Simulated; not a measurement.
# Ta6S: one candidate structure, part 3 of 3

Aim: relax Ta6S from this start, anti-CaB6 type (Pm-3m, No. 221), and see where it ends.

DFT PBE, scalar-relativistic, plane waves, PAW.

### 4 Relaxing cell and atoms

File input.yaml:

```yaml
crystal:
  lattice:
    - [6.572814214, 0.0, 0.0]
    - [0.0, 6.572814214, 0.0]
    - [0.0, 0.0, 6.572814214]
  atoms:
    - { symbol: Ta, position: [0.5, 0.5, 0.2102722567] }
    - { symbol: Ta, position: [0.5, 0.5, 0.7897277433] }
    - { symbol: Ta, position: [0.2102722567, 0.5, 0.5] }
    - { symbol: Ta, position: [0.7897277433, 0.5, 0.5] }
    - { symbol: Ta, position: [0.5, 0.2102722567, 0.5] }
    - { symbol: Ta, position: [0.5, 0.7897277433, 0.5] }
    - { symbol: S, position: [0.0, 0.0, 0.0] }
basis:
  ecutwfc: 420
kpoints:
  mp_grid: { grid: [6, 6, 6] }
hamiltonian:
  xc: pbe
scf:
  occupations: { method: gaussian, width: 0.1 }
output:
  forces: true
  stress: true
  eigenvalues: true
relax:
  adjacent_minimum: "off"
  f_tol: 0.01
  max_steps: 80
  cell: { stress_tol: 0.05 }
```

Launch:

```
dft run input.yaml --threads 1 --pin off --max-ram 2560MiB --backend cpu --events-out ev --progress --plain --runs-dir out
```

Standard output:

```text
Warning: RAYON_NUM_THREADS=1 ignored (pool sized by the plan → 1); use --threads N
Engine: dft, x86_64-unknown-linux-gnu
Pseudopotentials: kind: paw
Pseudopotential: Ta, paw, valence charge 13, recommended cutoff 420 eV (normal), Ta.paw
Pseudopotential: S, paw, valence charge 6, recommended cutoff 420 eV (normal), S.paw
Functional definition: PBE
  parameter kappa = 0.804
  parameter beta = 0.06672455060314922
  exchange = pbe_x(kappa = kappa, mu = beta*pi^2/3)
  correlation = pbe_c(beta = beta)
Crystal: 7 atoms, lattice volume = 283.958 Å³
Basis set: ecut = 420 eV, 5497 PW (Γ), exchange–correlation on 90×90×90 points (8 copies of the dense FFT grid, shifted against one another)
Bands: 51, of which v1, the nominal top of the filled ones, is band 42 counted from 1 (41 counted from 0)
Symmetry: 48 space group operations
Space group: Pm-3m (ITA 221), of the structure as read, at distance tolerance 6.6e-5 Å
k-points: 20 of 216
Non-local potential: Ta, projectors of the file, l = 0: 3, l = 1: 2, l = 2: 2, l = 3: 1
Non-local potential: S, projectors of the file, l = 0: 2, l = 1: 2, l = 2: 2
PAW form: soft (Blöchl's): semilocal exchange-correlation on the pseudo side does not see the compensation charge
PAW one-centre angular grid: Ta, 590 points (default); XC on 64 Gauss nodes
PAW one-centre angular grid: S, 110 points (default); XC on 64 Gauss nodes
Initial density: superposition of atomic densities (neutral atoms: chi_scale 0, normalization atom), corrected by the library's trained network
Initial wavefunctions: pseudopotential atomic-orbital guess
Functional: x = pbe(κ = 0.804, μ = 0.2195149727645171), c = pbe(β = 0.06672455060314922)
SCF iter   1: F=—  HF=-60476.801198 eV  |F-HF|=—  |Δ(HF+E_count)|=         —  Δρ=2.58e-2  dr2=8.48e0  ethr=1.77e-3  ⟨swp⟩=7.4  Hψ=4060  notcnv=0
preconditioner: auto → LDOS  [metal: Δε(μ)=0.002 eV  Ē_g=2.897 eV  σ=0.100 eV  W_gap=0.01  n_scr=56 (ndim 8)  ℏωp=13.2 eV  f_vac=0.124  D(μ)=25.89/eV (n_scr^D=340)  β→1.0]
SCF iter   2: F=—  HF=-60477.290817 eV  |F-HF|=—  |Δ(HF+E_count)|=   4.90e-1  Δρ=5.25e-2  dr2=3.90e1  ethr=1.77e-3  ⟨swp⟩=4.1  Hψ=1871  notcnv=0  defer=7  recentre
SCF iter   3: F=—  HF=-60476.245812 eV  |F-HF|=—  |Δ(HF+E_count)|=    1.05e0  Δρ=1.57e-2  dr2=3.52e0  ethr=1.77e-3  ⟨swp⟩=3.1  Hψ=1800  notcnv=0  defer=17
SCF iter   4: F=—  HF=-60475.993382 eV  |F-HF|=—  |Δ(HF+E_count)|=   2.52e-1  Δρ=3.66e-3  dr2=8.66e-2  ethr=1.77e-3  ⟨swp⟩=2.0  Hψ=1216  notcnv=0  defer=5
SCF iter   5: F=—  HF=-60476.027004 eV  |F-HF|=—  |Δ(HF+E_count)|=   3.36e-2  Δρ=8.72e-3  dr2=1.05e0  ethr=1.03e-4  ⟨swp⟩=2.0  Hψ=1438  notcnv=0  defer=7
SCF iter   6: F=—  HF=-60475.994222 eV  |F-HF|=—  |Δ(HF+E_count)|=   3.28e-2  Δρ=9.96e-4  dr2=2.25e-3  ethr=1.03e-4  ⟨swp⟩=2.0  Hψ=1218  notcnv=0  defer=7
SCF iter   7: F=—  HF=-60475.995479 eV  |F-HF|=—  |Δ(HF+E_count)|=   1.26e-3  Δρ=1.11e-3  dr2=1.38e-2  ethr=2.68e-6  ⟨swp⟩=2.0  Hψ=1399  notcnv=0  defer=7
SCF iter   8: F=—  HF=-60475.995406 eV  |F-HF|=—  |Δ(HF+E_count)|=   7.31e-5  Δρ=4.55e-4  dr2=3.06e-3  ethr=2.68e-6  ⟨swp⟩=1.1  Hψ=1010  notcnv=0  defer=7
SCF iter   9: F=—  HF=-60475.995281 eV  |F-HF|=—  |Δ(HF+E_count)|=   1.25e-4  Δρ=8.06e-5  dr2=6.15e-5  ethr=2.68e-6  ⟨swp⟩=1.0  Hψ=1008  notcnv=0  defer=7
SCF iter  10: F=—  HF=-60475.995177 eV  |F-HF|=—  |Δ(HF+E_count)|=   1.04e-4  Δρ=1.58e-5  dr2=1.83e-6  ethr=7.32e-8  ⟨swp⟩=2.0  Hψ=1262  notcnv=0  defer=7
SCF iter  11: F=—  HF=-60475.995178 eV  |F-HF|=—  |Δ(HF+E_count)|=   1.17e-6  Δρ=2.50e-5  dr2=9.52e-6  ethr=2.17e-9  ⟨swp⟩=2.0  Hψ=1381  notcnv=0  defer=7
SCF iter  12: F=-60475.995178 eV  HF=-60475.995178 eV  |F-HF|=8.85e-9  |Δ(HF+E_count)|=   4.03e-7  Δρ=1.31e-6  dr2=1.42e-8  ethr=1.19e-10  ⟨swp⟩=7.8  Hψ=3831  notcnv=0
SCF 1 converged in 12 iterations: F = -60475.995178 eV  dr2 = 1.42e-8
relax step   1: F+E_penalty+E_count = -60475.99517757 eV  Δ(F+E_penalty+E_count) = +0.000e0 eV  max|allowed force component| = 1.988e-2 eV/Å  Δτ_max = 0.0000 Å  P = +0.013 GPa  Ω = 283.958 Å³  (12 SCF iters, dr2 threshold 1.00e-7 eV, accepted)
Crystal: 7 atoms, lattice volume = 283.885 Å³
Initial density: handed on by an earlier stage of this run
Initial wavefunctions: those handed on with the density
iter 1 solved again at ethr=7.40e-7 eV; its pass at ethr=3.10e-3 eV (dr2=6.22e-4 eV) is discarded
SCF iter   1: F=—  HF=-60475.995328 eV  |F-HF|=—  |Δ(HF+E_count)|=         —  Δρ=3.55e-4  dr2=6.66e-4  ethr=7.40e-7  ⟨swp⟩=1.3  Hψ=3652  notcnv=0
preconditioner: auto → LDOS  [metal: Δε(μ)=0.010 eV  Ē_g=2.767 eV  σ=0.100 eV  W_gap=0.05  n_scr=56 (ndim 8)  ℏωp=13.2 eV  f_vac=0.127  D(μ)=30.50/eV (n_scr^D=436)  β→1.0]
SCF iter   2: F=—  HF=-60475.995143 eV  |F-HF|=—  |Δ(HF+E_count)|=   1.85e-4  Δρ=3.26e-4  dr2=2.11e-4  ethr=7.40e-7  ⟨swp⟩=2.0  Hψ=1400  notcnv=0
SCF iter   3: F=—  HF=-60475.995210 eV  |F-HF|=—  |Δ(HF+E_count)|=   6.66e-5  Δρ=1.02e-4  dr2=3.00e-5  ethr=2.52e-7  ⟨swp⟩=2.0  Hψ=1378  notcnv=0
SCF iter   4: F=—  HF=-60475.995222 eV  |F-HF|=—  |Δ(HF+E_count)|=   1.20e-5  Δρ=5.85e-5  dr2=7.34e-6  ethr=3.57e-8  ⟨swp⟩=1.0  Hψ=1020  notcnv=0
SCF iter   5: F=—  HF=-60475.995120 eV  |F-HF|=—  |Δ(HF+E_count)|=   1.02e-4  Δρ=2.18e-5  dr2=9.07e-7  ethr=8.74e-9  ⟨swp⟩=2.0  Hψ=1418  notcnv=0
SCF iter   6: F=—  HF=-60475.995120 eV  |F-HF|=—  |Δ(HF+E_count)|=   1.47e-7  Δρ=9.35e-6  dr2=8.50e-8  ethr=1.08e-9  ⟨swp⟩=2.6  Hψ=1846  notcnv=0
SCF iter   7: F=-60475.995121 eV  HF=-60475.995121 eV  |F-HF|=2.21e-8  |Δ(HF+E_count)|=   1.59e-7  Δρ=3.07e-6  dr2=9.22e-9  ethr=2.94e-11  ⟨swp⟩=5.0  Hψ=3777  notcnv=0
SCF 2 converged in 7 iterations: F = -60475.995121 eV  dr2 = 9.22e-9
relax step   2: F+E_penalty+E_count = -60475.99512062 eV  Δ(F+E_penalty+E_count) = +5.695e-5 eV  max|allowed force component| = 3.510e-2 eV/Å  Δτ_max = 0.0017 Å  P = -0.059 GPa  Ω = 283.885 Å³  energy of the carried Pulay correction = +9.029e-6 eV  (7 SCF iters, dr2 threshold 2.47e-8 eV, rejected (line search))
Crystal: 7 atoms, lattice volume = 283.836 Å³
iter 1 solved again at ethr=3.42e-7 eV; its pass at ethr=3.10e-3 eV (dr2=2.87e-4 eV) is discarded
SCF iter   1: F=—  HF=-60475.995382 eV  |F-HF|=—  |Δ(HF+E_count)|=         —  Δρ=2.16e-4  dr2=3.08e-4  ethr=3.42e-7  ⟨swp⟩=1.1  Hψ=3639  notcnv=0
preconditioner: auto → LDOS  [metal: Δε(μ)=0.009 eV  Ē_g=2.771 eV  σ=0.100 eV  W_gap=0.05  n_scr=56 (ndim 8)  ℏωp=13.2 eV  f_vac=0.127  D(μ)=30.70/eV (n_scr^D=436)  β→1.0]
SCF iter   2: F=—  HF=-60475.995311 eV  |F-HF|=—  |Δ(HF+E_count)|=   7.09e-5  Δρ=2.04e-4  dr2=8.13e-5  ethr=3.42e-7  ⟨swp⟩=2.0  Hψ=1386  notcnv=0
SCF iter   3: F=—  HF=-60475.995346 eV  |F-HF|=—  |Δ(HF+E_count)|=   3.48e-5  Δρ=6.37e-5  dr2=1.33e-5  ethr=9.68e-8  ⟨swp⟩=2.0  Hψ=1384  notcnv=0
SCF iter   4: F=—  HF=-60475.995353 eV  |F-HF|=—  |Δ(HF+E_count)|=   7.41e-6  Δρ=3.66e-5  dr2=3.10e-6  ethr=1.59e-8  ⟨swp⟩=1.0  Hψ=1020  notcnv=0
SCF iter   5: F=—  HF=-60475.995234 eV  |F-HF|=—  |Δ(HF+E_count)|=   1.19e-4  Δρ=1.50e-5  dr2=4.36e-7  ethr=3.69e-9  ⟨swp⟩=2.0  Hψ=1405  notcnv=0
SCF iter   6: F=—  HF=-60475.995234 eV  |F-HF|=—  |Δ(HF+E_count)|=   6.10e-8  Δρ=6.54e-6  dr2=5.65e-8  ethr=5.19e-10  ⟨swp⟩=2.1  Hψ=1413  notcnv=0
SCF iter   7: F=—  HF=-60475.995234 eV  |F-HF|=—  |Δ(HF+E_count)|=   6.51e-8  Δρ=2.07e-6  dr2=4.68e-9  ethr=6.73e-11  ⟨swp⟩=2.0  Hψ=1381  notcnv=0
SCF iter   8: F=—  HF=-60475.995234 eV  |F-HF|=—  |Δ(HF+E_count)|=   8.98e-9  Δρ=5.40e-7  dr2=4.04e-10  ethr=5.57e-12  ⟨swp⟩=2.0  Hψ=1390  notcnv=0
SCF iter   9: F=-60475.995234 eV  HF=-60475.995234 eV  |F-HF|=2.91e-11  |Δ(HF+E_count)|=  5.31e-10  Δρ=1.47e-7  dr2=2.98e-11  ethr=1.00e-12  ⟨swp⟩=5.2  Hψ=3921  notcnv=0
SCF 3 converged in 9 iterations: F = -60475.995234 eV  dr2 = 2.98e-11
relax step   3: F+E_penalty+E_count = -60475.99523394 eV  Δ(F+E_penalty+E_count) = -5.636e-5 eV  max|allowed force component| = 2.489e-4 eV/Å  Δτ_max = 0.0008 Å  P = -0.005 GPa  Ω = 283.836 Å³  energy of the carried Pulay correction = +1.513e-5 eV  (9 SCF iters, accepted)
Initial wavefunctions: pseudopotential atomic-orbital guess (no wavefunctions were taken with the density)
iter 1 solved again at ethr=2.21e-5 eV; its pass at ethr=3.10e-3 eV (dr2=1.86e-2 eV) is discarded
SCF iter   1: F=—  HF=-60475.995303 eV  |F-HF|=—  |Δ(HF+E_count)|=         —  Δρ=8.40e-6  dr2=3.41e-7  ethr=2.21e-5  ⟨swp⟩=2.9  Hψ=5761  notcnv=0
eigensolver tolerance schedule: the retry pair's looser diagonalisation over-reported the residual by 54435.54 of it (diagonalisation noise at an unbounded share of the residual, at the tolerance the schedule requests for it); recorded, not acted on — ethr = c·dr2/N_el stays at c = 1.0e-1
preconditioner: auto → LDOS  [metal: Δε(μ)=0.009 eV  Ē_g=2.770 eV  σ=0.100 eV  W_gap=0.05  n_scr=56 (ndim 8)  ℏωp=13.2 eV  f_vac=0.127  D(μ)=30.63/eV (n_scr^D=436)  β→1.0]
SCF iter   2: F=—  HF=-60475.995226 eV  |F-HF|=—  |Δ(HF+E_count)|=   7.70e-5  Δρ=1.01e-5  dr2=6.81e-7  ethr=4.06e-10  ⟨swp⟩=4.8  Hψ=3152  notcnv=0
SCF iter   3: F=—  HF=-60475.995226 eV  |F-HF|=—  |Δ(HF+E_count)|=   1.28e-7  Δρ=4.41e-6  dr2=7.93e-8  ethr=4.06e-10  ⟨swp⟩=2.2  Hψ=1601  notcnv=0
SCF iter   4: F=—  HF=-60475.995226 eV  |F-HF|=—  |Δ(HF+E_count)|=   4.71e-9  Δρ=3.04e-6  dr2=4.66e-8  ethr=9.44e-11  ⟨swp⟩=1.0  Hψ=1020  notcnv=0
SCF iter   5: F=—  HF=-60475.995226 eV  |F-HF|=—  |Δ(HF+E_count)|=   4.15e-9  Δρ=2.32e-6  dr2=2.63e-8  ethr=5.54e-11  ⟨swp⟩=1.0  Hψ=1020  notcnv=0
SCF iter   6: F=—  HF=-60475.995226 eV  |F-HF|=—  |Δ(HF+E_count)|=   3.66e-9  Δρ=1.37e-6  dr2=9.05e-9  ethr=3.13e-11  ⟨swp⟩=1.0  Hψ=1020  notcnv=0
SCF iter   7: F=—  HF=-60475.995226 eV  |F-HF|=—  |Δ(HF+E_count)|=  7.13e-10  Δρ=1.08e-6  dr2=5.54e-9  ethr=1.08e-11  ⟨swp⟩=1.0  Hψ=1020  notcnv=0
SCF iter   8: F=—  HF=-60475.995226 eV  |F-HF|=—  |Δ(HF+E_count)|=  6.26e-10  Δρ=7.13e-7  dr2=2.38e-9  ethr=6.60e-12  ⟨swp⟩=1.0  Hψ=1020  notcnv=0
SCF iter   9: F=—  HF=-60475.995226 eV  |F-HF|=—  |Δ(HF+E_count)|=  4.07e-10  Δρ=2.28e-7  dr2=2.31e-10  ethr=2.84e-12  ⟨swp⟩=2.0  Hψ=1235  notcnv=0
SCF iter  10: F=-60475.995226 eV  HF=-60475.995226 eV  |F-HF|=2.91e-11  |Δ(HF+E_count)|=  6.55e-11  Δρ=2.82e-8  dr2=1.49e-12  ethr=1.00e-12  ⟨swp⟩=4.2  Hψ=4070  notcnv=0
SCF 4 converged in 10 iterations: F = -60475.995226 eV  dr2 = 1.49e-12
relax step   4: F+E_penalty+E_count = -60475.99522618 eV  Δ(F+E_penalty+E_count) = +7.758e-6 eV  max|allowed force component| = 2.454e-4 eV/Å  Δτ_max = 0.0000 Å  P = -0.005 GPa  Ω = 283.836 Å³  stress off target by 4.99e-3 GPa  SCF on the basis re-selected at this cell (its energy is not comparable with the rows above)  (10 SCF iters)
basis re-selected at this cell: Δ(F+E_penalty+E_count) = +7.758e-6 eV, ΔP = -0.000 GPa vs the last step (what re-selecting the basis moved, of the pressure what is left beyond the Pulay correction that the steps carried, after the strain that the cell walked since its last selection, with what the two solves' SCF thresholds leave and, on support functions, any second-order correction that the steps lacked; it is no measure of the basis error at this ecutwfc). This SCF's stress stands 4.99e-3 GPa from its target on what of the cell is left free (relax.cell.stress_tol is 5.00e-2 GPa) and its largest allowed force component is 2.45e-4 eV/Å (relax.f_tol is 1.00e-2 eV/Å): within both
SCF converged after 10 iterations
Free energy (F): -60475.995226 eV
Harris-Foulkes:  -60475.995226 eV  (|F-HF|=2.91e-11)
Internal energy: -60475.842062 eV  (E = F + TS)
E sigma→0 (E₀):  -60475.918644 eV
Entropy (-TS):   -0.153164 eV (-21.881 meV/atom)
Fermi energy:    5.183892 eV
--- Per-component energies (eV) ---
  E_band       = -1686.708130
  E_kinetic    = 2280.959310
  E_local      = -10415.609557  (includes V_loc(G=0)·N_el)
  E_nonlocal   = 128.376816
  E_hartree    = 4141.570880
  E_xc         = -1387.744874
  E_vxc        = -1284.605042  (∫ρ·V_xc dr)
  E_paw        = -50978.936117  (= ΣΔE_a)
  E_vpaw       = -678.972396  (= ΣTr[D̂ρ^β])
  E_aug_tail   = 0.000966  (compensation charges beyond the density's cutoff)
  E_ewald      = -4244.459485
  E_smearing   = -0.153164  (= −TS)
  E_closure    = -0.000000  (closes the sum)
  Σ components = -60475.995226   (vs F -60475.995226, Δ=0.00e0)
--- Forces (eV/Å), atoms counted from 1 ---
  atom   1  Ta    -0.00000000     0.00000000     0.00024536
  atom   2  Ta    -0.00000000     0.00000000    -0.00024536
  atom   3  Ta     0.00024536    -0.00000000     0.00000000
  atom   4  Ta    -0.00024536     0.00000000     0.00000000
  atom   5  Ta     0.00000000     0.00024536     0.00000000
  atom   6  Ta    -0.00000000    -0.00024536     0.00000000
  atom   7  S     -0.00000000     0.00000000     0.00000000
  max |Σ_I F_I| component: 4.28e-17 eV/Å
--- Stress (GPa, compression-positive) ---
       -0.004986       0.000000       0.000000
        0.000000      -0.004986       0.000000
        0.000000       0.000000      -0.004986
  P = ⅓ Tr σ = -0.0050 GPa (-0.050 kbar)
--- Band table (eV; the first three rows and the last of 20) ---
  k-point 0: bands = ["-62.5905", "-62.4476", "-62.4476", "-62.4476", "-62.4354", "-62.4354", "-30.0055", "-29.4202", "-29.4202", "-29.4202", "-29.4004", "-29.4004", "-29.4004", "-29.0194", "-29.0194", "-29.0194", "-28.9146", "-28.9146", "-28.6666", "-28.6666", "-28.6666", "-28.4691", "-28.4691", "-28.4691", "-5.2674", "-0.8350", "2.0219", "2.8032", "2.8032", "2.8032", "3.3000", "3.3000", "3.7415", "3.8617", "3.8617", "3.8617", "4.3925", "4.3925", "4.3925", "4.9806", "4.9806", "5.1407", "5.1407", "5.1407", "5.5166", "5.5166", "5.5166", "6.3323", "6.3323", "6.3323", "6.8318"]
  k-point 1: bands = ["-62.5881", "-62.4627", "-62.4476", "-62.4476", "-62.4354", "-62.4227", "-29.9831", "-29.4684", "-29.4227", "-29.4227", "-29.4006", "-29.4006", "-29.4004", "-29.0194", "-29.0118", "-29.0118", "-28.9146", "-28.8843", "-28.6741", "-28.6741", "-28.6666", "-28.4738", "-28.4665", "-28.4665", "-5.2667", "-0.7342", "2.0679", "2.4312", "2.8425", "2.8425", "3.3525", "3.5011", "3.6834", "3.7455", "3.7455", "3.9077", "4.4154", "4.4204", "4.4204", "4.9794", "5.0419", "5.1257", "5.1961", "5.1961", "5.2914", "5.5449", "5.5449", "6.1778", "6.2015", "6.2015", "6.9284"]
  k-point 2: bands = ["-62.5827", "-62.4796", "-62.4476", "-62.4476", "-62.4354", "-62.4111", "-29.9262", "-29.5683", "-29.4277", "-29.4277", "-29.4009", "-29.4009", "-29.4004", "-29.0194", "-28.9960", "-28.9960", "-28.9146", "-28.8313", "-28.6895", "-28.6895", "-28.6666", "-28.4843", "-28.4616", "-28.4616", "-5.2655", "-0.4922", "1.8851", "2.1677", "2.9498", "2.9498", "3.4714", "3.5134", "3.5134", "3.6099", "3.7130", "3.9573", "4.3760", "4.4845", "4.4845", "4.9369", "4.9745", "5.0913", "5.1558", "5.2049", "5.2049", "5.6711", "5.6711", "5.8853", "6.0464", "6.0464", "7.1688"]
  k-point 19: bands = ["-62.5520", "-62.4868", "-62.4868", "-62.4868", "-62.3958", "-62.3958", "-29.6048", "-29.6048", "-29.6048", "-29.5057", "-29.4574", "-29.4574", "-29.4574", "-28.9581", "-28.9581", "-28.9581", "-28.7703", "-28.7703", "-28.7703", "-28.7307", "-28.7307", "-28.7307", "-28.3474", "-28.3474", "-5.2623", "1.3266", "1.8288", "1.8288", "1.8288", "2.8969", "2.9527", "2.9527", "2.9527", "3.2977", "4.3795", "4.3795", "4.3795", "4.4123", "4.4123", "4.9460", "4.9460", "4.9460", "5.2817", "5.2817", "5.2817", "6.0552", "6.0552", "6.0552", "6.5300", "6.5300", "6.5300"]
--- Relaxed structure (3 steps of the walk, 2 accepted, 1 SCFs on fresh bases) ---
  F+E_penalty+E_count = -60475.99522618 eV   max|allowed force component| = 2.454e-4 eV/Å   (the final SCF, on the basis selected at the relaxed cell)
  cell:  # Å, volume = 283.8361 Å³
    - [6.571873622533711, 0.0, 0.0]
    - [0.0, 6.571873622533711, 0.0]
    - [0.0, 0.0, 6.571873622533711]
  atoms:
    - { symbol: Ta, position: [0.5, 0.5, 0.2101581281284479] }
    - { symbol: Ta, position: [0.5, 0.5, 0.789841871871552] }
    - { symbol: Ta, position: [0.2101581281284479, 0.5, 0.5] }
    - { symbol: Ta, position: [0.789841871871552, 0.5, 0.5] }
    - { symbol: Ta, position: [0.5, 0.2101581281284479, 0.5] }
    - { symbol: Ta, position: [0.5, 0.789841871871552, 0.5] }
    - { symbol: S, position: [-2.356464363634058e-21, 4.7129287272681865e-21, 4.712928727268189e-21] }
```

Wall time 2.6 min (1 thread of an x86-64 CPU, shared host); peak memory 0.62 GiB.

The steps of the relaxation:

| step | E - E(step 1) (eV/cell) | largest force component (eV/Å) | pressure (GPa) | volume (Å³) |
| --- | --- | --- | --- | --- |
| 1 | 0.0000 | 0.0199 | 0.01 | 283.96 |
| 2 | 0.0001 | 0.0351 | -0.06 | 283.89 |
| 3 | -0.0001 | 0.0002 | 0.00 | 283.84 |
| 4 | 0.0000 | 0.0002 | 0.00 | 283.84 |

Step 1 is the start. Step 4 repeats the geometry before it on a plane-wave basis chosen anew for that cell, so its energy need not be comparable with the rows above. Step 2 was tried and not accepted.

|  | before | after | change |
| --- | --- | --- | --- |
| a (Å) | 6.573 | 6.572 | 0.0 % |
| b (Å) | 6.573 | 6.572 | 0.0 % |
| c (Å) | 6.573 | 6.572 | 0.0 % |
| volume (Å³/atom) | 40.57 | 40.55 | 0.0 % |
| shortest distance (Å) | 2.693 | 2.694 | 0.0 % |
| space group (0.01 Å) | Pm-3m | Pm-3m | same |

Forces and stress were held to the start's 48 operations: a distortion of lower symmetry was not tested.

### 5 Results

The summary covers parts 1 to 3. Changes of volume or cell count from the first structure of part 1.

Formation energies count from the elements, computed with the same settings in runs not shown here.

| quantity | value |
| --- | --- |
| cell | a = 6.572 Å, b = 6.572 Å, c = 6.572 Å, α = 90.00°, β = 90.00°, γ = 90.00° |
| space group | Pm-3m (No. 221) |
| volume | 40.55 Å³/atom |
| gap on the mesh | none (metal) |
| formation energy from the elements | +2.806 eV/atom |

The space group stayed Pm-3m, and from the first guess the volume went from 17.54 to 40.55 Å³/atom. The formation energy of +2.81 eV/atom is positive, so the elements lie lower than this structure; another structure of the compound can lie lower. The runs treat Ta without spin-orbit coupling. Where forces pass 15 eV/Å atoms stand far too close, the PAW spheres overlap strongly and those numbers are rough.
